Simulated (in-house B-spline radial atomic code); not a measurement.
# Cf⁸²⁺: excited configurations in jj coupling

Wanted: excitation energies of Cf⁸²⁺ as differences of total energies (ΔSCF).

The numbers are computed with in-house B-spline radial atomic code version 1 (Dirac-Hartree-Fock, average of configuration, Fermi nucleus, basis-set limit), except any that are marked as measured or tabulated.

### 1 The system

- element: californium (Z = 98)
- charge: +82
- electrons: 16
- configuration: 1s2 2s2 2p6 3s2 3p-2 3p+2
- Hamiltonian: Dirac-Coulomb
- nucleus: Fermi, rms radius 5.843 fm

In configurations, a minus sign after the shell means j = l − 1/2 and a plus sign j = l + 1/2; the count of electrons follows.

Settings of the run:

```ini
Z = 98
electrons = 16.0
configuration = 1s2 2s2 2p6 3s2 3p-2 3p+2
hamiltonian = dirac
method = hf
spin_polarised = False
nucleus = fermi
rms_radius = 5.843482606682491
mass_number = 251
atomic_mass = 251.079587171
speed_of_light = 137.035999084
```

The reference is known from an earlier run: -24014.065207 hartree in all. Up to eight levels, counted from the top:

| orbital | occupation | energy (eV) | <r> (bohr) |
| --- | --- | --- | --- |
| 1s1/2 | 2 | -143855.9 | 0.01240 |
| 2s1/2 | 2 | -33804.4 | 0.05067 |
| 2p1/2 | 2 | -32985.9 | 0.04063 |
| 2p3/2 | 4 | -27599.5 | 0.05139 |
| 3s1/2 | 2 | -13418.6 | 0.1259 |
| 3p1/2 | 2 | -13111.3 | 0.1171 |
| 3p3/2 | 2 | -11664.2 | 0.1333 |

### 2 1s2 2s2 2p-1 2p+4 3s2 3p-1 3p+3 6g+1

Changes to the settings of step 1:

```diff
@@ -2,3 +2,3 @@
 electrons = 16.0
-configuration = 1s2 2s2 2p6 3s2 3p-2 3p+2
+configuration = 1s2 2s2 2p-1 2p+4 3s2 3p-1 3p+3 6g+1
 hamiltonian = dirac
```

The program writes no log. Results of the run, from its result record (rounded, main fields):

```text
status: converged
scf [iteration, energy, orbital gradient]:
  - [1, -22785.1279928, 171.0]
  - [2, -22453.1452221, 70.6]
  - [3, -22826.8307564, 10.3]
  - [4, -22841.6713418, 5.19]
  - [5, -22844.9654898, 2.03]
  - [6, -22845.6946669, 1.06]
  - [7, -22845.7634702, 0.13]
  - [8, -22845.766178, 0.0369]
  - [9, -22845.7662187, 0.00368]
  - [10, -22845.7662202, 0.0027]
  - [11, -22845.7662202, 0.000334]
  - [12, -22845.7662203, 4.66e-05]
  - [13, -22845.7662203, 1.57e-05]
  - [14, -22845.7662203, 3.46e-06]
  - [15, -22845.7662203, 8.7e-07]
energy [hartree]: {"total": -22845.7662203, "kinetic": 30507.1132101, "nuclear": -54795.6095982, "coulomb": 1645.78434065, "exact_exchange": -203.054172826}
breit [hartree]: {"gaunt": 37.03238, "retardation": -3.406659, "frequency_dependence": -1.297152}
qed [hartree]: {"self_energy": 43.70651, "uehling": -12.14485, "wichmann_kroll": 0.6892389}
recoil [hartree]: 0.03629586
total_with_corrections [hartree]: -22781.150453
orbitals [hartree, bohr; first row names the columns]:
  - ["name", "occ", "eps", "<r>"]
  - ["1s1/2", 2.0, -5316.2452, 0.012384]
  - ["2s1/2", 2.0, -1258.4335, 0.050441]
  - ["2p1/2", 1.0, -1160.0942, 0.038043]
  - ["2p3/2", 4.0, -1031.3337, 0.051053]
  - ["3s1/2", 2.0, -500.61387, 0.125]
  - ["3p1/2", 1.0, -563.46126, 0.11822]
  - ["3p3/2", 3.0, -435.75301, 0.13202]
  - ["6g9/2", 1.0, -96.301657, 0.52458]
sum_r [bohr^k]: {"-1": 559.3817, "1": 1.656754, "2": 0.443906}
energy_minus_base [hartree]: 1168.29899
energy_minus_base_with_corrections [hartree]: 1162.8457
```

It took 0.8 s on 1 thread, shared host.

energy_minus_base is the energy less that of the reference run.

### 3 1s2 2s2 2p6 3s1 3p+4 5p-1

Changes to the settings of step 2:

```diff
@@ -2,3 +2,3 @@
 electrons = 16.0
-configuration = 1s2 2s2 2p-1 2p+4 3s2 3p-1 3p+3 6g+1
+configuration = 1s2 2s2 2p6 3s1 3p+4 5p-1
 hamiltonian = dirac
```

Results of the run:

```text
status: converged
scf [iteration, energy, orbital gradient]:
  - [1, -23512.302005, 19.4]
  - [2, -23571.9260075, 0.629]
  - [3, -23571.9784931, 0.304]
  - [4, -23571.9907371, 0.147]
  - [5, -23571.9944572, 0.00482]
  - [6, -23571.9944615, 3.97e-06]
  - [7, -23571.9944615, 3.75e-08]
energy [hartree]: {"total": -23571.9944615, "kinetic": 31540.1057212, "nuclear": -56678.5282032, "coulomb": 1794.80414771, "exact_exchange": -228.376127168}
breit [hartree]: {"gaunt": 40.96682, "retardation": -3.733774, "frequency_dependence": -1.362092}
qed [hartree]: {"self_energy": 43.35374, "uehling": -12.01767, "wichmann_kroll": 0.6844264}
recoil [hartree]: 0.03513748
total_with_corrections [hartree]: -23504.0678806
orbitals [hartree, bohr; first row names the columns]:
  - ["name", "occ", "eps", "<r>"]
  - ["1s1/2", 2.0, -5297.4203, 0.012393]
  - ["2s1/2", 2.0, -1249.4778, 0.050638]
  - ["2p1/2", 2.0, -1219.1338, 0.040635]
  - ["2p3/2", 4.0, -1022.0215, 0.051262]
  - ["3s1/2", 1.0, -497.99658, 0.12551]
  - ["3p3/2", 4.0, -432.30408, 0.13279]
  - ["5p1/2", 1.0, -158.20397, 0.38039]
sum_r [bohr^k]: {"-1": 578.5915, "1": 1.449417, "2": 0.2872574}
energy_minus_base [hartree]: 442.070745
energy_minus_base_with_corrections [hartree]: 439.928269
```

Wall time 0.28 s (1 thread, shared host).

### 4 Configuration 1s2 2s2 2p6 3s1 3p+4 4f-1

Changes to the settings of step 3:

```diff
@@ -2,3 +2,3 @@
 electrons = 16.0
-configuration = 1s2 2s2 2p6 3s1 3p+4 5p-1
+configuration = 1s2 2s2 2p6 3s1 3p+4 4f-1
 hamiltonian = dirac
```

Results of the run:

```text
status: converged
scf [iteration, energy, orbital gradient]:
  - [1, -23574.5769858, 19.5]
  - [2, -23634.3779021, 0.628]
  - [3, -23634.4294493, 0.304]
  - [4, -23634.4414749, 0.147]
  - [5, -23634.4451302, 0.00466]
  - [6, -23634.4451345, 6.16e-06]
  - [7, -23634.4451345, 4.1e-08]
energy [hartree]: {"total": -23634.4451345, "kinetic": 31569.2400883, "nuclear": -56797.139393, "coulomb": 1821.88994295, "exact_exchange": -228.435772776}
breit [hartree]: {"gaunt": 40.77423, "retardation": -3.709504, "frequency_dependence": -1.366527}
qed [hartree]: {"self_energy": 43.32094, "uehling": -12.00851, "wichmann_kroll": 0.6837981}
recoil [hartree]: 0.03549284
total_with_corrections [hartree]: -23566.715217
orbitals [hartree, bohr; first row names the columns]:
  - ["name", "occ", "eps", "<r>"]
  - ["1s1/2", 2.0, -5295.9933, 0.012392]
  - ["2s1/2", 2.0, -1247.6074, 0.050632]
  - ["2p1/2", 2.0, -1217.28, 0.040632]
  - ["2p3/2", 4.0, -1020.1489, 0.051254]
  - ["3s1/2", 1.0, -496.12497, 0.12557]
  - ["3p3/2", 4.0, -430.46282, 0.13289]
  - ["4f5/2", 1.0, -220.65774, 0.20794]
sum_r [bohr^k]: {"-1": 579.8017, "1": 1.27741, "2": 0.1720915}
energy_minus_base [hartree]: 379.620072
energy_minus_base_with_corrections [hartree]: 377.280932
```

Run time: 0.35 s. Hardware: 1 thread, shared host.

### 5 Configuration 1s2 2s2 2p6 3s2 3p+3 4s1

Changes to the settings of step 4:

```diff
@@ -2,3 +2,3 @@
 electrons = 16.0
-configuration = 1s2 2s2 2p6 3s1 3p+4 4f-1
+configuration = 1s2 2s2 2p6 3s2 3p+3 4s1
 hamiltonian = dirac
```

Results of the run:

```text
status: converged
scf [iteration, energy, orbital gradient]:
  - [1, -23679.3979195, 19.6]
  - [2, -23738.9362799, 0.612]
  - [3, -23738.9958685, 0.295]
  - [4, -23739.0097079, 0.142]
  - [5, -23739.0138871, 0.00512]
  - [6, -23739.0138927, 8.11e-06]
  - [7, -23739.0138927, 4.6e-08]
energy [hartree]: {"total": -23739.0138927, "kinetic": 31913.7793041, "nuclear": -57246.9572763, "coulomb": 1825.64645358, "exact_exchange": -231.482374016}
breit [hartree]: {"gaunt": 41.05265, "retardation": -3.706535, "frequency_dependence": -1.2757}
qed [hartree]: {"self_energy": 44.28648, "uehling": -12.31504, "wichmann_kroll": 0.6999864}
recoil [hartree]: 0.03598441
total_with_corrections [hartree]: -23670.2360607
orbitals [hartree, bohr; first row names the columns]:
  - ["name", "occ", "eps", "<r>"]
  - ["1s1/2", 2.0, -5294.8947, 0.012392]
  - ["2s1/2", 2.0, -1247.8111, 0.050603]
  - ["2p1/2", 2.0, -1217.0301, 0.040644]
  - ["2p3/2", 4.0, -1019.8649, 0.051317]
  - ["3s1/2", 2.0, -495.7827, 0.12562]
  - ["3p3/2", 3.0, -431.29621, 0.13283]
  - ["4s1/2", 1.0, -260.46455, 0.23809]
sum_r [bohr^k]: {"-1": 584.3984, "1": 1.300351, "2": 0.1856319}
energy_minus_base [hartree]: 275.051314
energy_minus_base_with_corrections [hartree]: 273.760089
```

It took 0.28 s on 1 thread, shared host.

### 6 Configuration 1s2 2s2 2p6 3s1 3p+4 6f+1

Changes to the settings of step 5:

```diff
@@ -2,3 +2,3 @@
 electrons = 16.0
-configuration = 1s2 2s2 2p6 3s2 3p+3 4s1
+configuration = 1s2 2s2 2p6 3s1 3p+4 6f+1
 hamiltonian = dirac
```

Results of the run:

```text
status: converged
scf [iteration, energy, orbital gradient]:
  - [1, -23450.8600059, 19.5]
  - [2, -23510.9073078, 0.629]
  - [3, -23510.9566017, 0.304]
  - [4, -23510.9681275, 0.147]
  - [5, -23510.9716409, 0.00461]
  - [6, -23510.9716448, 4.53e-06]
  - [7, -23510.9716448, 2.88e-08]
energy [hartree]: {"total": -23510.9716448, "kinetic": 31441.5403137, "nuclear": -56502.0627668, "coulomb": 1777.62840602, "exact_exchange": -228.077597644}
breit [hartree]: {"gaunt": 40.75091, "retardation": -3.708578, "frequency_dependence": -1.368059}
qed [hartree]: {"self_energy": 43.3271, "uehling": -12.00895, "wichmann_kroll": 0.683823}
recoil [hartree]: 0.03521696
total_with_corrections [hartree]: -23443.2601932
orbitals [hartree, bohr; first row names the columns]:
  - ["name", "occ", "eps", "<r>"]
  - ["1s1/2", 2.0, -5299.0131, 0.012392]
  - ["2s1/2", 2.0, -1250.6349, 0.050631]
  - ["2p1/2", 2.0, -1220.3024, 0.040631]
  - ["2p3/2", 4.0, -1023.1788, 0.051253]
  - ["3s1/2", 1.0, -498.8796, 0.12547]
  - ["3p3/2", 4.0, -433.18627, 0.13274]
  - ["6f7/2", 1.0, -97.180247, 0.56694]
sum_r [bohr^k]: {"-1": 576.7907, "1": 1.635701, "2": 0.4884109}
energy_minus_base [hartree]: 503.093562
energy_minus_base_with_corrections [hartree]: 500.735956
```

It took 0.38 s on 1 thread, shared host.

### 7 Configuration 1s2 2s2 2p6 3s2 3p-1 3p+3

Changes to the settings of step 6:

```diff
@@ -2,3 +2,3 @@
 electrons = 16.0
-configuration = 1s2 2s2 2p6 3s1 3p+4 6f+1
+configuration = 1s2 2s2 2p6 3s2 3p-1 3p+3
 hamiltonian = dirac
```

Results of the run:

```text
status: converged
scf [iteration, energy, orbital gradient]:
  - [1, -23902.8024761, 20.8]
  - [2, -23961.1134449, 0.737]
  - [3, -23961.1810656, 0.355]
  - [4, -23961.1966839, 0.171]
  - [5, -23961.2013642, 0.00653]
  - [6, -23961.2013715, 5.26e-06]
  - [7, -23961.2013715, 2.76e-08]
energy [hartree]: {"total": -23961.2013715, "kinetic": 32243.5047188, "nuclear": -57858.0484318, "coulomb": 1887.93136767, "exact_exchange": -234.589026183}
breit [hartree]: {"gaunt": 41.9488, "retardation": -3.798142, "frequency_dependence": -1.254191}
qed [hartree]: {"self_energy": 44.12271, "uehling": -12.27111, "wichmann_kroll": 0.6983703}
recoil [hartree]: 0.03544112
total_with_corrections [hartree]: -23891.7194898
orbitals [hartree, bohr; first row names the columns]:
  - ["name", "occ", "eps", "<r>"]
  - ["1s1/2", 2.0, -5288.6562, 0.012394]
  - ["2s1/2", 2.0, -1243.2984, 0.050648]
  - ["2p1/2", 2.0, -1212.7673, 0.040666]
  - ["2p3/2", 4.0, -1015.4284, 0.051367]
  - ["3s1/2", 2.0, -493.57268, 0.12591]
  - ["3p1/2", 1.0, -482.69371, 0.11695]
  - ["3p3/2", 3.0, -428.95418, 0.13321]
sum_r [bohr^k]: {"-1": 590.6327, "1": 1.181297, "2": 0.1380816}
energy_minus_base [hartree]: 52.8638355
energy_minus_base_with_corrections [hartree]: 52.2766595
```

It took 0.27 s on 1 thread, shared host.

### 8 Configuration 1s2 2s2 2p6 3s2 3p+4

Changes to the settings of step 7:

```diff
@@ -2,3 +2,3 @@
 electrons = 16.0
-configuration = 1s2 2s2 2p6 3s2 3p-1 3p+3
+configuration = 1s2 2s2 2p6 3s2 3p+4
 hamiltonian = dirac
```

Results of the run:

```text
status: converged
scf [iteration, energy, orbital gradient]:
  - [1, -23848.7056404, 19.1]
  - [2, -23907.7230417, 0.49]
  - [3, -23907.76746, 0.237]
  - [4, -23907.7778811, 0.115]
  - [5, -23907.7810734, 0.00376]
  - [6, -23907.7810765, 6.23e-06]
  - [7, -23907.7810765, 4.02e-08]
energy [hartree]: {"total": -23907.7810765, "kinetic": 32031.8537298, "nuclear": -57579.2200724, "coulomb": 1880.2227986, "exact_exchange": -240.637532506}
breit [hartree]: {"gaunt": 41.52449, "retardation": -3.803128, "frequency_dependence": -1.35512}
qed [hartree]: {"self_energy": 44.09372, "uehling": -12.22625, "wichmann_kroll": 0.6953817}
recoil [hartree]: 0.03589073
total_with_corrections [hartree]: -23838.8160864
orbitals [hartree, bohr; first row names the columns]:
  - ["name", "occ", "eps", "<r>"]
  - ["1s1/2", 2.0, -5290.714, 0.012393]
  - ["2s1/2", 2.0, -1244.3131, 0.05063]
  - ["2p1/2", 2.0, -1213.3301, 0.040666]
  - ["2p3/2", 4.0, -1016.5998, 0.051305]
  - ["3s1/2", 2.0, -494.02317, 0.12587]
  - ["3p3/2", 4.0, -429.259, 0.13317]
sum_r [bohr^k]: {"-1": 587.7869, "1": 1.197023, "2": 0.1424969}
energy_minus_base [hartree]: 106.28413
energy_minus_base_with_corrections [hartree]: 105.180063
```

Wall time 0.22 s (1 thread, shared host).

### 9 All configurations in order

| net move | configuration | energy above the reference (eV) | with Breit, QED, recoil (eV) | largest <r> (bohr) |
| --- | --- | --- | --- | --- |
| 3p1/2 → 3p3/2 | 1s2 2s2 2p6 3s2 3p-1 3p+3 | 1438.50 | 1422.52 | 0.133 |
| 2×3p1/2 → 2×3p3/2 | 1s2 2s2 2p6 3s2 3p+4 | 2892.14 | 2862.10 | 0.133 |
| 2×3p1/2 → 3p3/2, 4s | 1s2 2s2 2p6 3s2 3p+3 4s1 | 7484.53 | 7449.39 | 0.238 |
| 2×3p1/2, 3s → 2×3p3/2, 4f5/2 | 1s2 2s2 2p6 3s1 3p+4 4f-1 | 10330.0 | 10266.3 | 0.208 |
| 2×3p1/2, 3s → 2×3p3/2, 5p1/2 | 1s2 2s2 2p6 3s1 3p+4 5p-1 | 12029.4 | 11971.1 | 0.380 |
| 2×3p1/2, 3s → 2×3p3/2, 6f7/2 | 1s2 2s2 2p6 3s1 3p+4 6f+1 | 13689.9 | 13625.7 | 0.567 |
| 2p1/2, 3p1/2 → 3p3/2, 6g9/2 | 1s2 2s2 2p-1 2p+4 3s2 3p-1 3p+3 6g+1 | 31791.0 | 31642.6 | 0.525 |

At the bottom stands 3p1/2 → 3p3/2 (1438.50 eV), at the top 2p1/2, 3p1/2 → 3p3/2, 6g9/2 (31791.0 eV). 3 of them lie more than 2 % above the ionisation threshold that Koopmans' theorem gives (11664.2 eV), where such states can decay by emitting an electron. Two partly filled shells share a symmetry and can mix in the average, which may lower the energy, for: 2p1/2, 3p1/2 → 3p3/2, 6g9/2. These are averages over configurations, without correlation, not spectroscopic levels.
